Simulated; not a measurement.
# TaTl2: a trial structure relaxed, part 2 of 3

Aim: relax TaTl2 from this start, CaC2 type (I4/mmm, No. 139), and see where it ends.

DFT PBE, scalar-relativistic, plane waves, PAW. Earlier steps stand in the parts before.

### 3 Coarse relaxation

Contents of input.yaml:

```yaml
crystal:
  lattice:
    - [-2.2905247468, 2.2905247468, 3.7566961143]
    - [2.2905247468, -2.2905247468, 3.7566961143]
    - [2.2905247468, 2.2905247468, -3.7566961143]
  atoms:
    - { symbol: Ta, position: [0.0, 0.0, 0.0] }
    - { symbol: Tl, position: [0.593, 0.593, 0.0] }
    - { symbol: Tl, position: [0.407, 0.407, 0.0] }
basis:
  ecutwfc: 420
kpoints:
  mp_grid: { grid: [6, 6, 6] }
hamiltonian:
  xc: pbe
scf:
  occupations: { method: gaussian, width: 0.1 }
  lower_state_search: "off"
output:
  forces: true
  stress: true
  eigenvalues: true
relax:
  adjacent_minimum: "off"
  f_tol: 0.04
  max_steps: 70
  cell: { stress_tol: 0.4 }
```

Started as:

```
$ dft run input.yaml --threads 1 --pin off --max-ram 2560MiB --backend cpu --events-out ev --progress --plain --runs-dir out
```

The log of the run:

```text
Warning: RAYON_NUM_THREADS=1 ignored (pool sized by the plan → 1); use --threads N
Engine: dft, x86_64-unknown-linux-gnu
Pseudopotentials: kind: paw
Pseudopotential: Ta, paw, valence charge 13, recommended cutoff 420 eV (normal), Ta.paw
Pseudopotential: Tl, paw, valence charge 13, recommended cutoff 420 eV (normal), Tl.paw
Functional definition: PBE
  parameter kappa = 0.804
  parameter beta = 0.06672455060314922
  exchange = pbe_x(kappa = kappa, mu = beta*pi^2/3)
  correlation = pbe_c(beta = beta)
Crystal: 3 atoms, lattice volume = 78.838 Å³
Basis set: ecut = 420 eV, 1565 PW (Γ), exchange–correlation on 72×72×72 points (8 copies of the dense FFT grid, shifted against one another)
Bands: 24, of which v1, the nominal top of the filled ones, is band 20 counted from 1 (19 counted from 0)
Symmetry: 16 space group operations
Space group: I4/mmm (ITA 139), of the structure as read, at distance tolerance 4.3e-5 Å
k-points: 30 of 216
Non-local potential: Ta, projectors of the file, l = 0: 3, l = 1: 2, l = 2: 2, l = 3: 1
Non-local potential: Tl, projectors of the file, l = 0: 2, l = 1: 2, l = 2: 2, l = 3: 1
PAW form: soft (Blöchl's): semilocal exchange-correlation on the pseudo side does not see the compensation charge
PAW one-centre angular grid: Ta, 590 points (default); XC on 64 Gauss nodes
PAW one-centre angular grid: Tl, 590 points (default); XC on 64 Gauss nodes
Initial density: superposition of atomic densities (neutral atoms: chi_scale 0, normalization atom), corrected by the library's trained network
Initial wavefunctions: pseudopotential atomic-orbital guess
Functional: x = pbe(κ = 0.804, μ = 0.2195149727645171), c = pbe(β = 0.06672455060314922)
SCF iter   1: F=—  HF=-32749.797353 eV  |F-HF|=—  |Δ(HF+E_count)|=         —  Δρ=8.97e-2  dr2=4.11e0  ethr=1.77e-3  ⟨swp⟩=6.6  Hψ=4232  notcnv=0
preconditioner: auto → Kerker (q_TF=auto, 2.426 Å⁻¹)  [metal: Δε(μ)=0.016 eV  Ē_g=10.674 eV  σ=0.100 eV  W_gap=0.09  n_scr=14 (ndim 8)  ℏωp=20.9 eV  f_vac=0.000  D(μ)=3.48/eV (n_scr^D=26)]
SCF iter   2: F=—  HF=-32748.539480 eV  |F-HF|=—  |Δ(HF+E_count)|=    1.26e0  Δρ=4.50e-2  dr2=1.02e0  ethr=1.77e-3  ⟨swp⟩=2.2  Hψ=1567  notcnv=0
SCF iter   3: F=—  HF=-32748.256165 eV  |F-HF|=—  |Δ(HF+E_count)|=   2.83e-1  Δρ=7.65e-3  dr2=5.14e-2  ethr=1.77e-3  ⟨swp⟩=2.0  Hψ=1321  notcnv=0
SCF iter   4: F=—  HF=-32748.251350 eV  |F-HF|=—  |Δ(HF+E_count)|=   4.81e-3  Δρ=2.15e-3  dr2=5.91e-3  ethr=1.32e-4  ⟨swp⟩=2.3  Hψ=1173  notcnv=0
SCF iter   5: F=—  HF=-32748.250949 eV  |F-HF|=—  |Δ(HF+E_count)|=   4.01e-4  Δρ=8.66e-4  dr2=1.05e-3  ethr=1.51e-5  ⟨swp⟩=2.4  Hψ=1192  notcnv=0
SCF iter   6: F=—  HF=-32748.251018 eV  |F-HF|=—  |Δ(HF+E_count)|=   6.90e-5  Δρ=2.61e-4  dr2=1.11e-4  ethr=2.70e-6  ⟨swp⟩=2.2  Hψ=976  notcnv=0
SCF iter   7: F=—  HF=-32748.251056 eV  |F-HF|=—  |Δ(HF+E_count)|=   3.77e-5  Δρ=1.05e-4  dr2=1.08e-5  ethr=2.86e-7  ⟨swp⟩=2.1  Hψ=983  notcnv=0
SCF iter   8: F=—  HF=-32748.251075 eV  |F-HF|=—  |Δ(HF+E_count)|=   1.89e-5  Δρ=2.04e-5  dr2=3.39e-7  ethr=2.77e-8  ⟨swp⟩=2.3  Hψ=1172  notcnv=0
SCF iter   9: F=-32748.251075 eV  HF=-32748.251075 eV  |F-HF|=5.66e-9  |Δ(HF+E_count)|=   4.24e-7  Δρ=6.11e-6  dr2=2.77e-8  ethr=2.56e-10  ⟨swp⟩=8.2  Hψ=3746  notcnv=0
SCF 1 converged in 9 iterations: F = -32748.251075 eV  dr2 = 2.77e-8
relax step   1: F+E_penalty+E_count = -32748.25107500 eV  Δ(F+E_penalty+E_count) = +0.000e0 eV  max|allowed force component| = 2.456e2 eV/Å  Δτ_max = 0.0000 Å  P = +225.176 GPa  Ω = 78.838 Å³  (9 SCF iters, dr2 threshold 1.00e-7 eV, accepted)
[... from here on, the SCF cycles and remarks between the steps are left out ...]
relax step   2: F+E_penalty+E_count = -32802.62784497 eV  Δ(F+E_penalty+E_count) = -5.438e1 eV  max|allowed force component| = 5.650e1 eV/Å  Δτ_max = 0.1944 Å  P = +62.078 GPa  Ω = 79.954 Å³  energy of the carried Pulay correction = -3.007e-3 eV  (8 SCF iters, dr2 threshold 3.00e-7 eV, accepted)
relax step   3: F+E_penalty+E_count = -32809.22234883 eV  Δ(F+E_penalty+E_count) = -6.595e0 eV  max|allowed force component| = 3.155e1 eV/Å  Δτ_max = 0.0313 Å  P = +31.602 GPa  Ω = 81.709 Å³  energy of the carried Pulay correction = -7.650e-3 eV  (7 SCF iters, dr2 threshold 3.00e-7 eV, accepted)
relax step   4: F+E_penalty+E_count = -32814.10821651 eV  Δ(F+E_penalty+E_count) = -4.886e0 eV  max|allowed force component| = 1.381e1 eV/Å  Δτ_max = 0.0648 Å  P = +12.460 GPa  Ω = 77.592 Å³  energy of the carried Pulay correction = +3.409e-3 eV  (7 SCF iters, dr2 threshold 3.00e-7 eV, accepted)
relax step   5: F+E_penalty+E_count = -32816.20939364 eV  Δ(F+E_penalty+E_count) = -2.101e0 eV  max|allowed force component| = 6.483e0 eV/Å  Δτ_max = 0.0634 Å  P = +7.411 GPa  Ω = 71.285 Å³  energy of the carried Pulay correction = +2.153e-2 eV  (7 SCF iters, dr2 threshold 3.00e-7 eV, accepted)
relax step   6: F+E_penalty+E_count = -32817.07102038 eV  Δ(F+E_penalty+E_count) = -8.616e-1 eV  max|allowed force component| = 2.908e0 eV/Å  Δτ_max = 0.0557 Å  P = +9.175 GPa  Ω = 65.699 Å³  energy of the carried Pulay correction = +3.890e-2 eV  (6 SCF iters, dr2 threshold 3.00e-7 eV, accepted)
relax step   7: F+E_penalty+E_count = -32817.28121226 eV  Δ(F+E_penalty+E_count) = -2.102e-1 eV  max|allowed force component| = 1.818e0 eV/Å  Δτ_max = 0.0247 Å  P = +8.827 GPa  Ω = 64.978 Å³  energy of the carried Pulay correction = +4.124e-2 eV  (6 SCF iters, dr2 threshold 3.00e-7 eV, accepted)
relax step   8: F+E_penalty+E_count = -32817.55531140 eV  Δ(F+E_penalty+E_count) = -2.741e-1 eV  max|allowed force component| = 3.649e-1 eV/Å  Δτ_max = 0.0529 Å  P = -0.786 GPa  Ω = 70.239 Å³  energy of the carried Pulay correction = +2.468e-2 eV  (6 SCF iters, dr2 threshold 3.00e-7 eV, accepted)
relax step   9: F+E_penalty+E_count = -32817.66005875 eV  Δ(F+E_penalty+E_count) = -1.047e-1 eV  max|allowed force component| = 3.475e-1 eV/Å  Δτ_max = 0.0002 Å  P = -0.541 GPa  Ω = 68.761 Å³  energy of the carried Pulay correction = +2.921e-2 eV  (6 SCF iters, dr2 threshold 3.00e-7 eV, accepted)
relax step  10: F+E_penalty+E_count = -32817.70228553 eV  Δ(F+E_penalty+E_count) = -4.223e-2 eV  max|allowed force component| = 9.367e-2 eV/Å  Δτ_max = 0.0192 Å  P = +0.490 GPa  Ω = 66.422 Å³  energy of the carried Pulay correction = +3.658e-2 eV  (6 SCF iters, dr2 threshold 3.00e-7 eV, accepted)
relax step  11: F+E_penalty+E_count = -32817.70954889 eV  Δ(F+E_penalty+E_count) = -7.263e-3 eV  max|allowed force component| = 2.711e-2 eV/Å  Δτ_max = 0.0107 Å  P = +0.336 GPa  Ω = 67.015 Å³  energy of the carried Pulay correction = +3.469e-2 eV  (5 SCF iters, dr2 threshold 3.00e-7 eV, accepted)
relax step  12: F+E_penalty+E_count = -32817.70977253 eV  Δ(F+E_penalty+E_count) = -2.236e-4 eV  max|allowed force component| = 7.910e-3 eV/Å  Δτ_max = 0.0004 Å  P = -0.015 GPa  Ω = 67.134 Å³  energy of the carried Pulay correction = +3.431e-2 eV  (4 SCF iters, dr2 threshold 3.00e-7 eV, accepted)
relax step  13: F+E_penalty+E_count = -32817.82420056 eV  Δ(F+E_penalty+E_count) = -1.144e-1 eV  max|allowed force component| = 2.699e-2 eV/Å  Δτ_max = 0.0000 Å  P = +1.759 GPa  Ω = 67.134 Å³  stress off target by 6.08e0 GPa  SCF on the basis re-selected at this cell (its energy is not comparable with the rows above)  (7 SCF iters)
relax step  14: F+E_penalty+E_count = -32817.91060388 eV  Δ(F+E_penalty+E_count) = -8.640e-2 eV  max|allowed force component| = 5.141e-2 eV/Å  Δτ_max = 0.0049 Å  P = +2.053 GPa  Ω = 66.890 Å³  energy of the carried Pulay correction = +7.957e-5 eV  (5 SCF iters, dr2 threshold 3.00e-7 eV, accepted)
relax step  15: F+E_penalty+E_count = -32817.97053412 eV  Δ(F+E_penalty+E_count) = -5.993e-2 eV  max|allowed force component| = 2.649e-2 eV/Å  Δτ_max = 0.0211 Å  P = +0.647 GPa  Ω = 68.198 Å³  energy of the carried Pulay correction = -4.280e-4 eV  (5 SCF iters, dr2 threshold 3.00e-7 eV, accepted)
relax step  16: F+E_penalty+E_count = -32818.00261842 eV  Δ(F+E_penalty+E_count) = -3.208e-2 eV  max|allowed force component| = 5.942e-3 eV/Å  Δτ_max = 0.0085 Å  P = +0.929 GPa  Ω = 68.264 Å³  energy of the carried Pulay correction = -4.662e-4 eV  (5 SCF iters, dr2 threshold 3.00e-7 eV, accepted)
relax step  17: F+E_penalty+E_count = -32818.02722248 eV  Δ(F+E_penalty+E_count) = -2.460e-2 eV  max|allowed force component| = 9.069e-3 eV/Å  Δτ_max = 0.0170 Å  P = -0.276 GPa  Ω = 69.632 Å³  energy of the carried Pulay correction = -9.860e-4 eV  (6 SCF iters, dr2 threshold 3.00e-7 eV, accepted)
relax step  18: F+E_penalty+E_count = -32818.05077761 eV  Δ(F+E_penalty+E_count) = -2.356e-2 eV  max|allowed force component| = 1.146e-1 eV/Å  Δτ_max = 0.0039 Å  P = +0.552 GPa  Ω = 69.011 Å³  energy of the carried Pulay correction = -7.713e-4 eV  (5 SCF iters, dr2 threshold 3.00e-7 eV, accepted)
relax step  19: F+E_penalty+E_count = -32818.04045193 eV  Δ(F+E_penalty+E_count) = +1.033e-2 eV  max|allowed force component| = 3.881e-1 eV/Å  Δτ_max = 0.0523 Å  P = +1.575 GPa  Ω = 69.378 Å³  energy of the carried Pulay correction = -9.204e-4 eV  (6 SCF iters, dr2 threshold 3.00e-7 eV, rejected (line search))
relax step  20: F+E_penalty+E_count = -32818.06000495 eV  Δ(F+E_penalty+E_count) = -9.227e-3 eV  max|allowed force component| = 1.399e-2 eV/Å  Δτ_max = 0.0145 Å  P = +0.152 GPa  Ω = 69.589 Å³  energy of the carried Pulay correction = -9.905e-4 eV  (8 SCF iters, accepted)
relax step  21: F+E_penalty+E_count = -32818.06363099 eV  Δ(F+E_penalty+E_count) = -3.626e-3 eV  max|allowed force component| = 1.439e-2 eV/Å  Δτ_max = 0.0036 Å  P = +0.098 GPa  Ω = 69.678 Å³  energy of the carried Pulay correction = -1.030e-3 eV  (4 SCF iters, dr2 threshold 3.00e-7 eV, accepted)
relax step  22: F+E_penalty+E_count = -32818.09094373 eV  Δ(F+E_penalty+E_count) = -2.731e-2 eV  max|allowed force component| = 1.183e-2 eV/Å  Δτ_max = 0.0000 Å  P = +0.700 GPa  Ω = 69.678 Å³  stress off target by 1.99e0 GPa  SCF on the basis re-selected at this cell (its energy is not comparable with the rows above)  (6 SCF iters)
relax step  23: F+E_penalty+E_count = -32818.11036261 eV  Δ(F+E_penalty+E_count) = -1.942e-2 eV  max|allowed force component| = 3.337e-2 eV/Å  Δτ_max = 0.0011 Å  P = +0.622 GPa  Ω = 69.958 Å³  energy of the carried Pulay correction = -1.178e-4 eV  (5 SCF iters, dr2 threshold 3.00e-7 eV, accepted)
relax step  24: F+E_penalty+E_count = -32818.14702534 eV  Δ(F+E_penalty+E_count) = -3.666e-2 eV  max|allowed force component| = 6.736e-2 eV/Å  Δτ_max = 0.0018 Å  P = +0.580 GPa  Ω = 70.086 Å³  energy of the carried Pulay correction = -1.878e-4 eV  (6 SCF iters, dr2 threshold 3.00e-7 eV, accepted)
relax step  25: F+E_penalty+E_count = -32818.20472615 eV  Δ(F+E_penalty+E_count) = -5.770e-2 eV  max|allowed force component| = 1.190e-1 eV/Å  Δτ_max = 0.0059 Å  P = +1.028 GPa  Ω = 69.707 Å³  energy of the carried Pulay correction = -7.668e-5 eV  (6 SCF iters, dr2 threshold 3.00e-7 eV, accepted)
relax step  26: F+E_penalty+E_count = -32818.27502483 eV  Δ(F+E_penalty+E_count) = -7.030e-2 eV  max|allowed force component| = 6.596e-2 eV/Å  Δτ_max = 0.0106 Å  P = +1.471 GPa  Ω = 69.230 Å³  energy of the carried Pulay correction = +6.906e-5 eV  (6 SCF iters, dr2 threshold 3.00e-7 eV, accepted)
relax step  27: F+E_penalty+E_count = -32818.34631049 eV  Δ(F+E_penalty+E_count) = -7.129e-2 eV  max|allowed force component| = 4.195e-2 eV/Å  Δτ_max = 0.0046 Å  P = +1.691 GPa  Ω = 68.953 Å³  energy of the carried Pulay correction = +1.431e-4 eV  (5 SCF iters, dr2 threshold 3.00e-7 eV, accepted)
relax step  28: F+E_penalty+E_count = -32818.40577547 eV  Δ(F+E_penalty+E_count) = -5.946e-2 eV  max|allowed force component| = 4.191e-2 eV/Å  Δτ_max = 0.0052 Å  P = +1.313 GPa  Ω = 69.042 Å³  energy of the carried Pulay correction = +8.652e-5 eV  (5 SCF iters, dr2 threshold 3.00e-7 eV, accepted)
relax step  29: F+E_penalty+E_count = -32818.44560248 eV  Δ(F+E_penalty+E_count) = -3.983e-2 eV  max|allowed force component| = 1.942e-2 eV/Å  Δτ_max = 0.0078 Å  P = +0.752 GPa  Ω = 69.544 Å³  energy of the carried Pulay correction = -1.177e-4 eV  (5 SCF iters, dr2 threshold 3.00e-7 eV, accepted)
relax step  30: F+E_penalty+E_count = -32818.46592610 eV  Δ(F+E_penalty+E_count) = -2.032e-2 eV  max|allowed force component| = 2.593e-2 eV/Å  Δτ_max = 0.0085 Å  P = +1.021 GPa  Ω = 69.425 Å³  energy of the carried Pulay correction = -1.007e-4 eV  (6 SCF iters, dr2 threshold 3.00e-7 eV, accepted)
relax step  31: F+E_penalty+E_count = -32818.46339225 eV  Δ(F+E_penalty+E_count) = +2.534e-3 eV  max|allowed force component| = 1.621e-1 eV/Å  Δτ_max = 0.0113 Å  P = -0.613 GPa  Ω = 70.506 Å³  energy of the carried Pulay correction = -5.020e-4 eV  (6 SCF iters, dr2 threshold 3.00e-7 eV, rejected (line search))
relax step  32: F+E_penalty+E_count = -32818.46880781 eV  Δ(F+E_penalty+E_count) = -2.882e-3 eV  max|allowed force component| = 8.998e-3 eV/Å  Δτ_max = 0.0016 Å  P = +0.206 GPa  Ω = 70.094 Å³  energy of the carried Pulay correction = -3.471e-4 eV  (7 SCF iters, accepted)
relax step  33: F+E_penalty+E_count = -32818.50908460 eV  Δ(F+E_penalty+E_count) = -4.028e-2 eV  max|allowed force component| = 6.212e-3 eV/Å  Δτ_max = 0.0000 Å  P = +1.073 GPa  Ω = 70.094 Å³  stress off target by 2.83e0 GPa  SCF on the basis re-selected at this cell (its energy is not comparable with the rows above)  (6 SCF iters)
relax step  34: F+E_penalty+E_count = -32818.52193426 eV  Δ(F+E_penalty+E_count) = -1.285e-2 eV  max|allowed force component| = 1.120e-3 eV/Å  Δτ_max = 0.0035 Å  P = +0.867 GPa  Ω = 70.527 Å³  energy of the carried Pulay correction = -1.534e-4 eV  (5 SCF iters, dr2 threshold 3.00e-7 eV, accepted)
relax step  35: F+E_penalty+E_count = -32818.53344796 eV  Δ(F+E_penalty+E_count) = -1.151e-2 eV  max|allowed force component| = 2.820e-4 eV/Å  Δτ_max = 0.0074 Å  P = +0.297 GPa  Ω = 71.492 Å³  energy of the carried Pulay correction = -4.913e-4 eV  (5 SCF iters, dr2 threshold 3.00e-7 eV, accepted)
relax step  36: F+E_penalty+E_count = -32818.53561918 eV  Δ(F+E_penalty+E_count) = -2.171e-3 eV  max|allowed force component| = 4.455e-3 eV/Å  Δτ_max = 0.0048 Å  P = +0.042 GPa  Ω = 72.070 Å³  energy of the carried Pulay correction = -6.918e-4 eV  (5 SCF iters, dr2 threshold 3.00e-7 eV, accepted)
relax step  37: F+E_penalty+E_count = -32818.53638231 eV  Δ(F+E_penalty+E_count) = -7.631e-4 eV  max|allowed force component| = 4.705e-3 eV/Å  Δτ_max = 0.0000 Å  P = +0.041 GPa  Ω = 72.070 Å³  stress off target by 5.58e-2 GPa  SCF on the basis re-selected at this cell (its energy is not comparable with the rows above)  (5 SCF iters)
basis re-selected at this cell: Δ(F+E_penalty+E_count) = -7.631e-4 eV, ΔP = -0.001 GPa vs the last step (what re-selecting the basis moved, of the pressure what is left beyond the Pulay correction that the steps carried, after the strain that the cell walked since its last selection, with what the two solves' SCF thresholds leave and, on support functions, any second-order correction that the steps lacked; it is no measure of the basis error at this ecutwfc). The dense FFT grid was sized anew with the basis: this SCF ran on 60×60×60 points, the steps before it on 54×54×54, so part of this shift can come from that change (see relax.cell in the input reference). This SCF's stress stands 5.58e-2 GPa from its target on what of the cell is left free (relax.cell.stress_tol is 4.00e-1 GPa) and its largest allowed force component is 4.71e-3 eV/Å (relax.f_tol is 4.00e-2 eV/Å): within both
SCF converged after 5 iterations
Free energy (F): -32818.536382 eV
Harris-Foulkes:  -32818.536382 eV  (|F-HF|=2.98e-10)
Internal energy: -32818.521113 eV  (E = F + TS)
E sigma→0 (E₀):  -32818.528747 eV
Entropy (-TS):   -0.015270 eV (-5.090 meV/atom)
Fermi energy:    13.285992 eV
--- Per-component energies (eV) ---
  E_band       = -95.718550
  E_kinetic    = 1034.477766
  E_local      = -2378.843059  (includes V_loc(G=0)·N_el)
  E_nonlocal   = 648.292120
  E_hartree    = 874.822854
  E_xc         = -677.983298
  E_vxc        = -486.350622  (∫ρ·V_xc dr)
  E_paw        = -28727.788072  (= ΣΔE_a)
  E_vpaw       = -662.940430  (= ΣTr[D̂ρ^β])
  E_aug_tail   = 0.000220  (compensation charges beyond the density's cutoff)
  E_ewald      = -3591.499642
  E_smearing   = -0.015270  (= −TS)
  E_closure    = 0.000000  (closes the sum)
  Σ components = -32818.536382   (vs F -32818.536382, Δ=0.00e0)
--- Forces (eV/Å), atoms counted from 1 ---
  atom   1  Ta     0.00000000     0.00000000     0.00000000
  atom   2  Tl     0.00000000     0.00000000    -0.00470524
  atom   3  Tl    -0.00000000    -0.00000000     0.00470524
  max |Σ_I F_I| component: 1.73e-18 eV/Å
--- Stress (GPa, compression-positive) ---
        0.033705       0.000000       0.000000
        0.000000       0.033705       0.000000
        0.000000       0.000000       0.055832
  P = ⅓ Tr σ = 0.0411 GPa (0.411 kbar)
--- Band table (eV; the first three rows and the last of 30) ---
  k-point 0: bands = ["-54.9777", "-21.6112", "-21.1596", "-21.1596", "0.8496", "0.8897", "1.2468", "1.3161", "1.9962", "1.9962", "2.1124", "2.1124", "2.2406", "2.2570", "3.0002", "5.0194", "7.7974", "11.3758", "12.0287", "15.1451", "15.2136", "15.2136", "17.1711", "19.0881"]
  k-point 1: bands = ["-54.9664", "-21.5869", "-21.2670", "-21.2598", "1.2146", "1.2521", "1.5417", "1.5794", "1.8536", "1.8704", "1.8976", "2.0007", "2.0046", "2.0265", "4.0108", "5.7069", "9.1521", "12.2069", "12.8491", "13.9497", "14.1281", "15.3481", "16.7919", "17.8723"]
  k-point 2: bands = ["-54.9440", "-21.5393", "-21.4624", "-21.4554", "1.4151", "1.4386", "1.5607", "1.5719", "1.7114", "1.7798", "1.9631", "2.0161", "2.1037", "2.1377", "7.0793", "8.0977", "11.1767", "12.1952", "13.3625", "13.7623", "13.9580", "14.7789", "15.7090", "16.5405"]
  k-point 29: bands = ["-54.9777", "-21.6112", "-21.1596", "-21.1596", "0.8450", "0.8944", "1.2255", "1.3381", "2.0069", "2.0069", "2.1013", "2.1013", "2.2414", "2.2562", "3.6150", "3.8447", "9.5534", "10.9470", "11.3749", "13.8509", "15.2516", "15.2516", "17.1712", "20.7761"]
--- Relaxed structure (33 steps of the walk, 31 accepted, 4 SCFs on fresh bases) ---
  F+E_penalty+E_count = -32818.53638231 eV   max|allowed force component| = 4.705e-3 eV/Å   (the final SCF, on the basis selected at the relaxed cell)
  cell:  # Å, volume = 72.0702 Å³
    - [-1.519071307208557, 1.5190713072085569, 7.8079983342262915]
    - [1.519071307208557, -1.5190713072085569, 7.8079983342262915]
    - [1.519071307208557, 1.5190713072085569, -7.8079983342262915]
  atoms:
    - { symbol: Ta, position: [-2.063527444704117e-18, -2.063527444704117e-18, 1.7223397837664842e-34] }
    - { symbol: Tl, position: [0.65224729643931, 0.65224729643931, 2.2388366441650506e-33] }
    - { symbol: Tl, position: [0.34775270356068977, 0.34775270356068977, 1.2813625235074444e-33] }
```

It took 2.8 min on 1 thread of Intel Xeon Platinum 8259CL at 2.50GHz (Skylake/Cascade Lake), shared host; peak memory 0.56 GiB.

Step by step:

```csv
step,E - E(step 1) (eV/cell),largest force component (eV/Å),pressure (GPa),volume (Å³)
1,0.0000,245.6431,225.18,78.84
2,-54.3768,56.5040,62.08,79.95
3,-60.9713,31.5483,31.60,81.71
4,-65.8571,13.8103,12.46,77.59
5,-67.9583,6.4826,7.41,71.28
6,-68.8199,2.9083,9.17,65.70
7,-69.0301,1.8176,8.83,64.98
8,-69.3042,0.3649,-0.79,70.24
9,-69.4090,0.3475,-0.54,68.76
10,-69.4512,0.0937,0.49,66.42
11,-69.4585,0.0271,0.34,67.01
12,-69.4587,0.0079,-0.01,67.13
13,-69.5731,0.0270,1.76,67.13
14,-69.6595,0.0514,2.05,66.89
15,-69.7195,0.0265,0.65,68.20
16,-69.7515,0.0059,0.93,68.26
17,-69.7761,0.0091,-0.28,69.63
18,-69.7997,0.1146,0.55,69.01
19,-69.7894,0.3881,1.58,69.38
20,-69.8089,0.0140,0.15,69.59
21,-69.8126,0.0144,0.10,69.68
22,-69.8399,0.0118,0.70,69.68
23,-69.8593,0.0334,0.62,69.96
24,-69.8959,0.0674,0.58,70.09
25,-69.9537,0.1190,1.03,69.71
26,-70.0240,0.0660,1.47,69.23
27,-70.0952,0.0420,1.69,68.95
28,-70.1547,0.0419,1.31,69.04
29,-70.1945,0.0194,0.75,69.54
30,-70.2149,0.0259,1.02,69.43
31,-70.2123,0.1621,-0.61,70.51
32,-70.2177,0.0090,0.21,70.09
33,-70.2580,0.0062,1.07,70.09
34,-70.2709,0.0011,0.87,70.53
35,-70.2824,0.0003,0.30,71.49
36,-70.2845,0.0045,0.04,72.07
37,-70.2853,0.0047,0.04,72.07
```

Step 1 is the start. Steps 13, 22, 33, 37 each repeat the geometry before them on a plane-wave basis chosen anew, so the energy can jump there without any move. Steps 19, 31 were tried and not accepted.

Lengths and angles in the start's conventional setting:

|  | before | after | change |
| --- | --- | --- | --- |
| a (Å) | 4.581 | 3.038 | -33.7 % |
| b (Å) | 4.581 | 3.038 | -33.7 % |
| c (Å) | 7.513 | 15.616 | +107.8 % |
| volume (Å³/atom) | 26.28 | 24.02 | -8.6 % |
| shortest distance (Å) | 1.397 | 3.038 | +117.4 % |
| space group (0.01 Å) | I4/mmm | I4/mmm | same |

The run keeps the 16 symmetry operations of the start, so it could not have lowered the symmetry.

(Continued in part 3 of 3.)
